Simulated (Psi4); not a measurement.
# MoO3 (molybdenum trioxide) at TPSS/def2-SVPD (core potential), part 2 of 2

Psi4 1.11. The steps go on from the part before.

### Step 3. The triplet: the energy at UTPSS/def2-SVPD (core potential)

calc.dat reads:

```
memory 1600 MB

molecule {
  0 3
  O     -0.968000    -0.149800     1.262500
  Mo    -0.138100    -0.336500    -0.200300
  O      1.507000    -0.607600     0.088800
  O     -0.345200     1.033600    -1.171400
  units angstrom
  symmetry c1
}

set {
  reference uks
  puream true
  e_convergence 1e-09
  d_convergence 1e-08
  scf_type pk
  dft_radial_points 99
  dft_spherical_points 590
  maxiter 100
}

E = energy('tpss/def2-SVPD')
```

Started as:

```
$ psi4 -i calc.dat -o calc.out -n 1
```

calc.out:

```text
Psi4 1.11 release

   => Loading Basis Set <=

    Name: DEF2-SVPD
    Role: ORBITAL
    Keyword: BASIS

    !!!  WARNING: ECP capability is in beta. Please check occupations closely.  !!!

         ---------------------------------------------------------
                                   SCF
                              UKS Reference
                        1 Threads,   1525 MiB Core
         ---------------------------------------------------------

  ==> Geometry <==

    Molecular point group: c1
    Full point group: C1

    Geometry (in Angstrom), charge = 0, multiplicity = 3:

       Center              X                  Y                   Z               Mass
    ------------   -----------------  -----------------  -----------------  -----------------
         O           -0.896570077920     0.045740093436     1.377195663805    15.994914619570
         MO          -0.066670077920    -0.140959906564    -0.085604336195    97.905404820000
         O            1.578429922080    -0.412059906564     0.203495663805    15.994914619570
         O           -0.273770077920     1.229140093436    -1.056704336195    15.994914619570

  Running in c1 symmetry.

  Rotational constants: A =      0.23711  B =      0.23709  C =      0.13665 [cm^-1]
  Rotational constants: A =   7108.42777  B =   7107.84231  C =   4096.80052 [MHz]
  Nuclear repulsion =  141.662163783728460

  Charge       = 0
  Multiplicity = 3
  Electrons    = 38
  Nalpha       = 20
  Nbeta        = 18

  ==> Algorithm <==

  SCF Algorithm Type is PK.
  DIIS enabled.
  MOM disabled.
  Fractional occupation disabled.
  Guess Type is SAD.
  Energy threshold   = 1.00e-09
  Density threshold  = 1.00e-08
  Integral threshold = 1.00e-12

  ==> Primary Basis <==

  Basis Set: DEF2-SVPD
    Blend: DEF2-SVPD
    Number of shells: 39
    Number of basis functions: 103
    Number of Cartesian functions: 114
    Spherical Harmonics?: true
    Max angular momentum: 3

  Core potential: DEF2-SVPD
    Number of shells: 4
    Number of ECP primitives: 14
    Number of ECP core electrons: 28
    Max angular momentum: 3

  ==> DFT Potential <==

   => LibXC <=

    Version 7.1.2

   => Composite Functional: TPSS <=

    TPSS Meta-GGA XC Functional

    Deriv               =              1
    GGA                 =           TRUE
    Meta                =           TRUE

    Exchange Hybrid     =          FALSE
    MP2 Hybrid          =          FALSE

   => Exchange Functionals <=

    1.0000   XC_MGGA_X_TPSS

   => Correlation Functionals <=

    1.0000   XC_MGGA_C_TPSS

   => LibXC Density Thresholds  <==

    XC_MGGA_C_TPSS:  1.00E-15
    XC_MGGA_X_TPSS:  1.00E-15

   => Molecular Quadrature <=

    Radial Scheme          =       TREUTLER
    Pruning Scheme         =           NONE
    Nuclear Scheme         =       TREUTLER

    Blocking Scheme        =         OCTREE
    BS radius alpha        =              1
    Pruning alpha          =              1
    Radial Points          =             99
    Spherical Points       =            590
    Total Points           =         225734
    Total Blocks           =           1728
    Max Points             =            256
    Max Functions          =            102
    Weights Tolerance      =       1.00E-15

  ==> Integral Setup <==

  Using in-core PK algorithm.
   Calculation information:
      Number of atoms:                   4
      Number of AO shells:              39
      Number of primitives:             65
      Number of atomic orbitals:       114
      Number of basis functions:       103

      Integral cutoff                 1.00e-12
      Number of threads:                 1

  Performing in-core PK
  Using 28692092 doubles for integral storage.
  We computed 295821 shell quartets total.
  Whereas there are 304590 unique shell quartets.

  ==> DiskJK: Disk-Based J/K Matrices <==

    J tasked:                  Yes
    K tasked:                   No
    wK tasked:                  No
    Memory [MiB]:              858
    Schwarz Cutoff:          1E-12

  Cached 16.7% of DFT collocation blocks in 0.243 [GiB].

  Minimum eigenvalue in the overlap matrix is 9.1737065280E-04.
  Reciprocal condition number of the overlap matrix is 1.4170521979E-04.
    Using symmetric orthogonalization.

  ==> Pre-Iterations <==

  SCF Guess: Superposition of Atomic Densities via on-the-fly atomic UHF (no occupation information).

   -------------------------
    Irrep   Nso     Nmo
   -------------------------
     A        103     103
   -------------------------
    Total     103     103
   -------------------------

  ==> Iterations <==

                        Total Energy        Delta E     RMS |[F,P]|

   @UKS iter SAD:  -293.11708759573736   -2.93117e+02   0.00000e+00
   @UKS iter   1:  -292.77095153603221    3.46136e-01   1.46056e-02 DIIS/ADIIS
   @UKS iter   2:  -280.47628078767747    1.22947e+01   4.39684e-02 DIIS/ADIIS
   @UKS iter   3:  -292.93455181499888   -1.24583e+01   1.34589e-02 DIIS/ADIIS
   @UKS iter   4:  -292.07082690036009    8.63725e-01   1.88317e-02 DIIS/ADIIS
   @UKS iter   5:  -293.53476963115804   -1.46394e+00   6.43522e-03 DIIS/ADIIS
   @UKS iter   6:  -293.29748055240736    2.37289e-01   9.64798e-03 DIIS/ADIIS
   @UKS iter   7:  -293.71215906748176   -4.14679e-01   2.33962e-03 DIIS/ADIIS
   @UKS iter   8:  -293.73577034527608   -2.36113e-02   7.59241e-04 DIIS/ADIIS
   @UKS iter   9:  -293.73843985290722   -2.66951e-03   1.47450e-04 DIIS/ADIIS
   @UKS iter  10:  -293.73832190723124    1.17946e-04   2.28316e-04 DIIS/ADIIS
   @UKS iter  11:  -293.73848885456380   -1.66947e-04   1.31179e-04 DIIS/ADIIS
   @UKS iter  12:  -293.73857105051343   -8.21959e-05   2.53996e-05 DIIS
   @UKS iter  13:  -293.73856023341511    1.08171e-05   5.81315e-05 DIIS
   @UKS iter  14:  -293.73857409619939   -1.38628e-05   2.31467e-05 DIIS
   @UKS iter  15:  -293.73857669556594   -2.59937e-06   3.02379e-06 DIIS
   @UKS iter  16:  -293.73857672677588   -3.12099e-08   1.75557e-06 DIIS
   @UKS iter  17:  -293.73857672964408   -2.86821e-09   1.59222e-06 DIIS
   @UKS iter  18:  -293.73857674086889   -1.12248e-08   4.54942e-07 DIIS
   @UKS iter  19:  -293.73857674169631   -8.27413e-10   2.54414e-07 DIIS
   @UKS iter  20:  -293.73857674197967   -2.83364e-10   9.05997e-08 DIIS
   @UKS iter  21:  -293.73857674201355   -3.38787e-11   3.82516e-08 DIIS
   @UKS iter  22:  -293.73857674202014   -6.59384e-12   3.19818e-09 DIIS
  Energy and wave function converged.

  ==> Post-Iterations <==

   Electrons on quadrature grid:
      Nalpha   =   20.0000001305 ; deviation = 1.305e-07
      Nbeta    =   18.0000000655 ; deviation = 6.545e-08
      Ntotal   =   38.0000001960 ; deviation = 1.960e-07

   @Spin Contamination Metric:   1.240595211E-02
   @S^2 Expected:                2.000000000E+00
   @S^2 Observed:                2.012405952E+00
   @S   Expected:                1.000000000E+00
   @S   Observed:                1.000000000E+00

    Orbital Energies [Eh]
    ---------------------

    Alpha Occupied:

       1A    -18.972144     2A    -18.972129     3A    -18.972076
       4A     -2.581971     5A     -1.627420     6A     -1.627418
       7A     -1.604261     8A     -0.906429     9A     -0.890222
      10A     -0.890186    11A     -0.442014    12A     -0.441992
      13A     -0.403463    14A     -0.402190    15A     -0.402182
      16A     -0.348554    17A     -0.342166    18A     -0.335244
      19A     -0.335233    20A     -0.213471

    Alpha Virtual:

      21A     -0.128836    22A     -0.128827    23A     -0.044249
      24A     -0.036845    25A     -0.036843    26A      0.011898
      27A      0.023086    28A      0.023091    29A      0.073746
      30A      0.107509    31A      0.107515    32A      0.121890
      33A      0.121898    34A      0.122088    35A      0.136928
      36A      0.187151    37A      0.198341    38A      0.198348
      39A      0.201098    40A      0.201103    41A      0.206628
      42A      0.245686    43A      0.245688    44A      0.301735
      45A      0.333913    46A      0.368692    47A      0.368693
      48A      0.408542    49A      0.408552    50A      0.442136
      51A      0.452216    52A      0.484880    53A      0.506627
      54A      0.506642    55A      0.538006    56A      0.538012
      57A      0.549552    58A      0.549562    59A      0.605879
      60A      0.628939    61A      0.628958    62A      0.637281
      63A      0.637292    64A      0.648968    65A      0.679522
      66A      0.768181    67A      0.768188    68A      1.030446
      69A      1.056371    70A      1.056404    71A      1.214751
      72A      1.254914    73A      1.266992    74A      1.267001
      75A      1.406881    76A      1.408074    77A      1.408096
      78A      1.461385    79A      1.461405    80A      1.476029
      81A      1.476046    82A      1.479938    83A      1.499345
      84A      1.556897    85A      1.736655    86A      1.736680
      87A      1.962518    88A      2.681997    89A      2.699860
      90A      2.699899    91A      2.708119    92A      2.708152
      93A      2.720080    94A      2.747843    95A      2.747892
      96A      2.770296    97A      2.850182    98A      2.850226
      99A      2.903668   100A      2.955170   101A      2.955205
     102A      3.351290   103A     39.701945

    Beta Occupied:

       1A    -18.962264     2A    -18.962251     3A    -18.962213
       4A     -2.570802     5A     -1.618737     6A     -1.618731
       7A     -1.582758     8A     -0.882566     9A     -0.866915
      10A     -0.866906    11A     -0.418112    12A     -0.418099
      13A     -0.391468    14A     -0.391465    15A     -0.386520
      16A     -0.332994    17A     -0.308908    18A     -0.308902

    Beta Virtual:

      19A     -0.294395    20A     -0.158938    21A     -0.113948
      22A     -0.113935    23A     -0.024523    24A     -0.018377
      25A     -0.018370    26A      0.020709    27A      0.030008
      28A      0.030010    29A      0.091371    30A      0.112288
      31A      0.112289    32A      0.125959    33A      0.125966
      34A      0.133299    35A      0.146162    36A      0.192666
      37A      0.205410    38A      0.205415    39A      0.210986
      40A      0.210990    41A      0.211222    42A      0.250894
      43A      0.250898    44A      0.313671    45A      0.342514
      46A      0.381533    47A      0.381537    48A      0.414145
      49A      0.414154    50A      0.458293    51A      0.472370
      52A      0.492710    53A      0.515007    54A      0.515020
      55A      0.546695    56A      0.546700    57A      0.562621
      58A      0.562628    59A      0.609719    60A      0.634086
      61A      0.634102    62A      0.645672    63A      0.645678
      64A      0.660011    65A      0.687227    66A      0.777197
      67A      0.777201    68A      1.062398    69A      1.073966
      70A      1.073990    71A      1.236772    72A      1.267292
      73A      1.285876    74A      1.285885    75A      1.419473
      76A      1.427675    77A      1.427679    78A      1.466683
      79A      1.466704    80A      1.492254    81A      1.493233
      82A      1.493247    83A      1.512586    84A      1.577266
      85A      1.752832    86A      1.752850    87A      1.975050
      88A      2.712334    89A      2.731070    90A      2.731083
      91A      2.739995    92A      2.739996    93A      2.750811
      94A      2.774519    95A      2.774533    96A      2.781349
      97A      2.863524    98A      2.863554    99A      2.932111
     100A      2.970241   101A      2.970263   102A      3.369499
     103A     39.709495

    Final Occupation by Irrep:
              A
    DOCC [    18 ]
    SOCC [     2 ]
    NA   [    20 ]
    NB   [    18 ]

  @UKS Final Energy:  -293.73857674202014

   => Energetics <=

    Nuclear Repulsion Energy =            141.6621637837284595
    One-Electron Energy =                -707.3359117743871138
    Two-Electron Energy =                 305.4293732282781093
    DFT Exchange-Correlation Energy =     -33.4942019796396337
    Empirical Dispersion Energy =           0.0000000000000000
    VV10 Nonlocal Energy =                  0.0000000000000000
    Total Energy =                       -293.7385767420201432

  UHF NO Occupations:
  HONO-2 :   18  A 1.9972015
  HONO-1 :   19  A 1.0000000
  HONO-0 :   20  A 1.0000000
  LUNO+0 :   21  A 0.0027985
  LUNO+1 :   22  A 0.0027903
  LUNO+2 :   23  A 0.0001736
  LUNO+3 :   24  A 0.0000991

Computation Completed

Properties will be evaluated at   0.000000,   0.000000,   0.000000 [a0]

Properties computed using the SCF density matrix

 Multipole Moments:

 ------------------------------------------------------------------------------------
     Multipole            Electronic (a.u.)      Nuclear  (a.u.)        Total (a.u.)
 ------------------------------------------------------------------------------------

 L = 1.  Multiply by 2.5417464519 to convert [e a0] to [Debye]
 Dipole X            :         -4.6906527            4.4055885           -0.2850642
 Dipole Y            :         -9.9179511            9.3146935           -0.6032576
 Dipole Z            :         -6.0227136            5.6567727           -0.3659409
 Magnitude           :                                                    0.7609823

 ------------------------------------------------------------------------------------

	total time  =        117 seconds =       1.95 minutes

    Psi4 run time: 0:01:56.96
```

Wall time 2 min (1 thread of AMD EPYC 7R43 (Zen 3), shared host); peak memory 0.68 GiB.

### Step 4. Summary of results

The summary covers parts 1 to 2.

At TPSS/def2-SVPD (core potential):

| quantity | value |
| --- | --- |
| singlet: total energy | -293.81903 Eh |
| singlet: dipole moment | 4.78 D |
| singlet: HOMO energy | -7.66 eV |
| singlet: LUMO energy | -5.34 eV |
| singlet: HOMO–LUMO gap | 2.32 eV |
| singlet: largest force on an atom | 1.838 eV/Å |
| triplet: total energy | -293.73858 Eh |
| triplet: dipole moment | 1.93 D |
| triplet: HOMO energy (highest over α and β) | -5.81 eV |
| triplet: ⟨S²⟩ | 2.012 |
| vertical energy of the triplet above the singlet | 2.189 eV |

In words: At this shape the triplet lies 2.19 eV (50 kcal/mol) above the singlet. The largest force (singlet) is 1.84 eV/Å: the shape isn't a stationary point for this species at this level.
